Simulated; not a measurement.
# BGeH4NO: the cost of one run

All numbers are computed with the Python package of the program. Level of theory: MP2/def2-SVP.

### Step 1. The system

Bond lengths: N1–Ge2 1.797 Å, Ge2–B3 2.095 Å, Ge2–O4 1.723 Å, B3–O4 1.474 Å, N1–H5 1.085 Å, N1–H6 1.058 Å, Ge2–H7 1.578 Å, B3–H8 1.189 Å. Angles: N1–Ge2–B3 113.5°, N1–Ge2–O4 111.1°, N1–Ge2–H7 116.7°, B3–Ge2–O4 44.1°, B3–Ge2–H7 128.3°, O4–Ge2–H7 104.3°, Ge2–N1–H5 109.4°, Ge2–N1–H6 111.0°, H5–N1–H6 103.7°, Ge2–B3–O4 54.4°, Ge2–B3–H8 133.0°, O4–B3–H8 143.1°, Ge2–O4–B3 81.4°.

No structure file is read: the coordinates are typed or built in the script.

### Step 2. The script

Contents of scan.py:

```python
import dft as az
import numpy as np

params = {
    "basis": "def2-SVP",
    "method": "mp2",
}

geometry = (
    az.Crystal.molecule()
    .atom("N", (-0.6603, 1.4899, -0.0845))
    .atom("Ge", (0.6457, 0.2739, 0.1255))
    .atom("B", (-0.0674, -1.6612, 0.4916))
    .atom("O", (0.3426, -1.133, -0.8222))
    .atom("H", (-0.9021, 1.5812, -1.1385))
    .atom("H", (-1.5646, 1.1549, 0.3518))
    .atom("H", (2.1018, 0.7183, -0.2906))
    .atom("H", (0.1964, -2.4811, 1.3111))
)

symbols = [site.symbol for site in geometry.cartesian_sites]
start = np.array([site.position_ang for site in geometry.cartesian_sites])
axis = (start[5] - start[0]) / np.linalg.norm(start[5] - start[0])
moving = [5]
lengths, energies = [0.9, 0.97, 1.06, 1.16, 1.32, 1.59, 1.91, 2.33], []
for length in lengths:
    xyz = start.copy()
    xyz[moving] += (length - np.linalg.norm(start[5] - start[0])) * axis
    point = az.Crystal.molecule()
    for symbol, place in zip(symbols, xyz):
        point = point.atom(symbol, place.tolist())
    setup = point.calculation()
    setup = setup.basis(gaussian=params["basis"])
    setup = setup.correlation(params["method"])
    r = setup.run().report
    energies.append(r["free_energy_ev"])
    print(f"r = {length:6.3f} A  E = {energies[-1]:.5f} eV  <S^2> = {abs(r['mean_field']['state']['spin_squared']):.3f}")

print("energy above the lowest point (eV):", [round(e - min(energies), 3) for e in energies])
```

### Step 3. What the engine is handed

The engine receives this input (first run):

```yaml
crystal:
  periodic: [false, false, false]
  atoms:
    - { symbol: "N", position_ang: [-0.6603, 1.4899, -0.0845] }
    - { symbol: Ge, position_ang: [0.6457, 0.2739, 0.1255] }
    - { symbol: B, position_ang: [-0.0674, -1.6612, 0.4916] }
    - { symbol: O, position_ang: [0.3426, -1.133, -0.8222] }
    - { symbol: H, position_ang: [-0.9021, 1.5812, -1.1385] }
    - { symbol: H, position_ang: [-1.429217757251889, 1.2050526609760226, 0.2864817731825712] }
    - { symbol: H, position_ang: [2.1018, 0.7183, -0.2906] }
    - { symbol: H, position_ang: [0.1964, -2.4811, 1.3111] }
basis:
  gaussian:
    orbitals: def2-SVP
correlation:
  method: mp2
```

### Step 4. Launch

Run with:

```
$ python scan.py
```

Q: Estimate wall time and peak memory on 1 thread of Arm Neoverse V1, shared host.

About 22 s, with a peak of 0.3 GiB.
